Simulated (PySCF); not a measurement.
# C7H9P: a tour of settings

Aim: see how C7H9P (`C=Cc1c[pH]c(C)c1`) answers to the choice of functional, basis, grid and SCF options, and what happens with inputs that are wrong on purpose.

The runs use PySCF 2.14.0, with density-fitted response routines of our own; the level of theory stands in each step. All values are computed, except where a source is named. Atoms are numbered from 0 throughout.

### 1 Starting geometry

17 atoms, charge 0, multiplicity 1; geometry from: GFN2-xTB.

Bonds of the start (Å): C0–C1 1.33, C1–C2 1.45, C2–C3 1.36, C3–P4 1.80, P4–C5 1.82, C5–C6 1.49, C5–C7 1.35, C7–C2 1.45, C0–H8 1.08, C0–H9 1.08, C1–H10 1.08, C3–H11 1.08, P4–H12 1.40, C6–H13 1.09, C6–H14 1.09, C6–H15 1.09, C7–H16 1.08.

### 2 Indirect couplings: PBE0/def2-SVP

The job: settings as JSON, then the geometry in Å.

```
{"job": {"kind": "j", "xc": "PBE0", "basis": "def2-SVP"}, "charge": 0, "multiplicity": 1}
C      2.842253    -0.561361     0.811878
C      2.283005     0.020054    -0.243877
C      0.860961     0.154262    -0.486497
C      0.356377     0.734865    -1.606414
P     -1.435909     0.623690    -1.677164
C     -1.431815    -0.047131     0.018278
C     -2.683724    -0.382278     0.756281
C     -0.172964    -0.277315     0.432695
H      3.911789    -0.623855     0.917445
H      2.264025    -0.998894     1.607268
H      2.913633     0.440071    -1.018332
H      0.950480     1.111956    -2.422156
H     -1.705292     1.944074    -1.305257
H     -2.454636    -0.735424     1.759867
H     -3.235282    -1.161123     0.229864
H     -3.333256     0.489434     0.829223
H      0.063359    -0.718997     1.386990
```

With the program's defaults for keys left out, this is: PBE0/def2-SVP indirect spin-spin coupling, non-relativistic, gas phase.

On the command line:

```bash
$ OMP_NUM_THREADS=1 python probes_run.py task.json out
```

One launch serves the whole session: the jobs run in the order shown.

Output:

```text
coarse grid: 14808 points
cycle   1  E = -612.5764682322  dE =  1.139e+00  |g| = 3.895e-01  |ddm| = 4.594e+00
cycle   2  E = -612.5678319711  dE =  8.636e-03  |g| = 4.262e-01  |ddm| = 1.063e+00
cycle   3  E = -612.6204605570  dE = -5.263e-02  |g| = 7.162e-02  |ddm| = 6.846e-01
cycle   4  E = -612.6216390057  dE = -1.178e-03  |g| = 3.889e-02  |ddm| = 1.572e-01
cycle   5  E = -612.6220081606  dE = -3.692e-04  |g| = 1.151e-02  |ddm| = 4.749e-02
cycle   6  E = -612.6220431324  dE = -3.497e-05  |g| = 2.127e-03  |ddm| = 1.559e-02
cycle   7  E = -612.6220443161  dE = -1.184e-06  |g| = 4.790e-04  |ddm| = 3.706e-03
final grid: 138736 points
cycle   8  E = -612.7016463641  dE = -2.978e-05  |g| = 8.012e-03  |ddm| = 3.979e-02
cycle   9  E = -612.7016370627  dE =  9.301e-06  |g| = 9.593e-03  |ddm| = 2.214e-02
cycle  10  E = -612.7016643128  dE = -2.725e-05  |g| = 1.602e-03  |ddm| = 1.541e-02
cycle  11  E = -612.7016650375  dE = -7.248e-07  |g| = 2.818e-04  |ddm| = 2.343e-03
cycle  12  E = -612.7016650568  dE = -1.924e-08  |g| = 1.019e-04  |ddm| = 4.616e-04
cycle  13  E = -612.7016650593  dE = -2.527e-09  |g| = 3.069e-05  |ddm| = 1.416e-04
cycle  14  E = -612.7016650595  dE = -2.442e-10  |g| = 1.429e-05  |ddm| = 6.132e-05
converged SCF energy = -612.7016650595

Indirect spin-spin couplings (Hz)
  i      j    bonds     total        FC       PSO       DSO        SD
  0 C    1 C    1    195.731   204.252    -8.678     0.157         -
  0 C    2 C    2    -12.120   -12.215     0.109    -0.014         -
  0 C    3 C    3     19.721    19.099     0.698    -0.075         -
  0 C    4 P    4      5.346     5.622    -0.148    -0.089    -0.038
  0 C    5 C    4     -4.042    -4.007     0.007    -0.043         -
  0 C    6 C    5      0.810     0.820     0.021    -0.031         -
  0 C    7 C    3      7.890     7.920    -0.056     0.026         -
  0 C    8 H    1    221.887   221.187     0.092     0.608         -
  0 C    9 H    1    212.727   211.988     0.066     0.673         -
  0 C   10 H    2     -8.208    -6.499    -1.203    -0.505         -
  0 C   11 H    4     -3.787    -3.856     0.340    -0.270         -
  0 C   12 H    5      7.445     7.540     0.107    -0.202         -
  0 C   14 H    6     -1.661    -1.609     0.091    -0.143         -
  0 C   15 H    6     -1.402    -1.345     0.104    -0.161         -
  0 C   16 H    4     -0.622    -0.617    -0.230     0.225         -
  1 C    2 C    1    146.332   148.447    -2.400     0.284         -
  1 C    3 C    2     -8.102    -8.193     0.084     0.006         -
  1 C    4 P    3      1.102     0.782     0.137    -0.090     0.272
  1 C    5 C    3     10.307    10.199     0.164    -0.055         -
  1 C    6 C    4     -0.715    -0.715     0.049    -0.049         -
  1 C    7 C    2      2.302     2.281     0.006     0.015         -
  1 C    8 H    2     -7.787    -5.994    -1.295    -0.498         -
  1 C    9 H    2     -9.467    -7.598    -1.395    -0.474         -
  1 C   10 H    1    214.881   213.949     0.005     0.927         -
  1 C   11 H    3      8.892     8.913    -0.087     0.066         -
  1 C   12 H    4     -7.348    -7.244     0.096    -0.200         -
  1 C   14 H    5      1.689     1.763     0.121    -0.195         -
  1 C   15 H    5      1.437     1.514     0.129    -0.205         -
  1 C   16 H    3      1.643     1.763    -0.141     0.021         -
  2 C    3 C    1    178.260   185.955    -7.977     0.282         -
  2 C    4 P    2      7.387     8.014    -0.453     0.012    -0.186
  2 C    5 C    2     -0.268    -0.215    -0.099     0.046         -
  2 C    6 C    3     10.176    10.219     0.015    -0.058         -
  2 C    7 C    1    143.042   145.653    -2.920     0.309         -
  2 C    8 H    3     14.989    15.201     0.186    -0.398         -
  2 C    9 H    3     10.640    10.719    -0.166     0.088         -
  2 C   10 H    2     -0.693    -0.183    -0.429    -0.080         -
  2 C   11 H    2     -6.560    -4.952    -1.320    -0.288         -
  2 C   12 H    3     11.364    11.622    -0.095    -0.163         -
  2 C   13 H    4     -0.641    -0.573     0.114    -0.182         -
  2 C   14 H    4     -5.320    -5.198     0.109    -0.231         -
  2 C   15 H    4     -4.354    -4.226     0.117    -0.245         -
  2 C   16 H    2      1.777     2.287    -0.382    -0.127         -
  3 C    4 P    1     26.950    33.271    -9.414     0.235     2.859
  3 C    5 C    2     15.690    16.385    -0.740     0.045         -
  3 C    6 C    3      0.791     0.914    -0.051    -0.072         -
  3 C    7 C    2     -1.010    -1.027    -0.010     0.027         -
  3 C    8 H    4     -4.084    -4.151     0.347    -0.279         -
  3 C    9 H    4     -4.584    -4.634     0.311    -0.261         -
  3 C   10 H    3      6.761     6.830    -0.215     0.145         -
  3 C   11 H    1    238.232   237.548    -0.317     1.001         -
  3 C   12 H    2    -14.574   -14.493    -0.125     0.044         -
  3 C   13 H    4      0.719     0.897     0.112    -0.291         -
  3 C   14 H    4      5.147     5.302     0.116    -0.271         -
  3 C   15 H    4      4.229     4.380     0.107    -0.259         -
  3 C   16 H    3     10.613    10.839     0.253    -0.479         -
  4 P    5 C    1     21.869    27.314    -8.875     0.268     3.162
  4 P    6 C    2     20.317    21.118    -0.716    -0.018    -0.067
  4 P    7 C    2      3.080     3.629    -0.431    -0.004    -0.114
  4 P    8 H    5     -1.835    -1.535     0.181    -0.370    -0.110
  4 P    9 H    5     -1.780    -1.658     0.234    -0.282    -0.074
  4 P   10 H    4      0.845     0.572     0.342    -0.337     0.269
  4 P   11 H    2     22.731    24.297    -1.536    -0.397     0.367
  4 P   12 H    1    176.771   173.473     3.858     0.693    -1.254
  4 P   13 H    3     17.597    17.666     0.237    -0.567     0.262
  4 P   14 H    3      5.380     5.465    -0.127    -0.017     0.059
  4 P   15 H    3      0.122     0.411    -0.136    -0.009    -0.143
  4 P   16 H    3      7.076     7.539     0.341    -0.706    -0.098
  5 C    6 C    1    110.687   111.586    -1.142     0.243         -
  5 C    7 C    1    184.011   192.011    -8.278     0.278         -
  5 C    8 H    5      1.197     1.276     0.167    -0.246         -
  5 C    9 H    5      1.227     1.195     0.095    -0.063         -
  5 C   10 H    4     -0.735    -0.616     0.178    -0.297         -
  5 C   11 H    3      3.171     3.460     0.153    -0.442         -
  5 C   12 H    2     -6.515    -6.432    -0.217     0.134         -
  5 C   13 H    2     -7.218    -7.029    -0.153    -0.037         -
  5 C   14 H    2    -16.259   -16.302     0.035     0.009         -
  5 C   15 H    2    -14.896   -14.845    -0.055     0.004         -
  5 C   16 H    2     -5.027    -3.471    -1.277    -0.280         -
  6 C    7 C    2     -0.454    -0.144    -0.293    -0.017         -
  6 C    8 H    6     -0.310    -0.254     0.122    -0.177         -
  6 C    9 H    6     -0.191    -0.188     0.024    -0.027         -
  6 C   10 H    5      0.715     0.796     0.164    -0.244         -
  6 C   11 H    4      1.389     1.556     0.196    -0.363         -
  6 C   12 H    3     -0.335    -0.326     0.043    -0.052         -
  6 C   13 H    1    169.415   167.851     0.866     0.698         -
  6 C   14 H    1    167.820   166.211     0.910     0.699         -
  6 C   15 H    1    167.984   166.355     0.928     0.701         -
  6 C   16 H    3      5.897     5.954    -0.056    -0.002         -
  7 C    8 H    4     -1.430    -1.343     0.164    -0.251         -
  7 C    9 H    4     -1.263    -1.350    -0.269     0.357         -
  7 C   10 H    3      6.347     6.503     0.230    -0.385         -
  7 C   11 H    3     11.450    11.713     0.217    -0.480         -
  7 C   12 H    3      3.272     3.508    -0.042    -0.195         -
  7 C   13 H    3      6.368     6.605    -0.366     0.130         -
  7 C   14 H    3     10.530    10.687     0.104    -0.261         -
  7 C   15 H    3     11.460    11.638     0.143    -0.322         -
  7 C   16 H    1    219.920   218.909    -0.081     1.091         -
  8 H    9 H    2     -4.892    -4.158     2.665    -3.399         -
  8 H   10 H    3      9.010     9.450     0.142    -0.583         -
  8 H   11 H    5      1.159     1.370     0.591    -0.802         -
  8 H   12 H    6     -2.914    -2.596     0.487    -0.805         -
  8 H   14 H    7      0.297     0.528     0.465    -0.696         -
  8 H   15 H    7      0.199     0.442     0.488    -0.731         -
  9 H   10 H    3     11.906    13.430     1.679    -3.202         -
  9 H   11 H    5      0.897     1.269     0.832    -1.204         -
  9 H   12 H    6     -2.746    -2.449     0.382    -0.679         -
  9 H   13 H    7      0.159     0.019    -0.255     0.395         -
  9 H   14 H    7      0.407     0.501     0.220    -0.315         -
  9 H   15 H    7      0.286     0.421     0.304    -0.439         -
  9 H   16 H    5      0.959    -0.013    -1.974     2.946         -
 10 H   11 H    4     -0.345    -0.944    -0.944     1.544         -
 10 H   12 H    5      0.962     1.248     0.418    -0.704         -
 10 H   13 H    6     -0.304    -0.025     0.582    -0.860         -
 10 H   14 H    6     -0.712    -0.400     0.571    -0.883         -
 10 H   15 H    6     -0.621    -0.308     0.568    -0.880         -
 10 H   16 H    4     -1.067    -0.522     1.085    -1.630         -
 11 H   12 H    3      1.509     1.853     0.467    -0.812         -
 11 H   13 H    5      0.250     0.773     0.798    -1.322         -
 11 H   14 H    5     -2.277    -1.729     0.680    -1.228         -
 11 H   15 H    5     -1.718    -1.184     0.670    -1.204         -
 12 H   13 H    4     -0.976    -0.609     0.720    -1.088         -
 12 H   14 H    4      0.521     0.991     0.519    -0.990         -
 12 H   15 H    4      0.844     0.395    -0.481     0.929         -
 12 H   16 H    4     -2.663    -2.034     0.817    -1.446         -
 13 H   14 H    2    -13.463   -13.030     2.103    -2.536         -
 13 H   15 H    2    -12.985   -12.540     2.107    -2.552         -
 14 H   15 H    2    -17.207   -16.895     2.123    -2.435         -
 14 H   16 H    4     -2.997    -2.728     0.639    -0.908         -
 15 H   16 H    4     -2.746    -2.397     0.800    -1.149         -
```

Wall time 94 s (1 thread, shared host).

It converged, yet the result is unsound: the state lies near a triplet instability (lowest triplet Hessian root 0.049 Eh), which can inflate the couplings, so they are set aside.

[end of part 1 of 3]
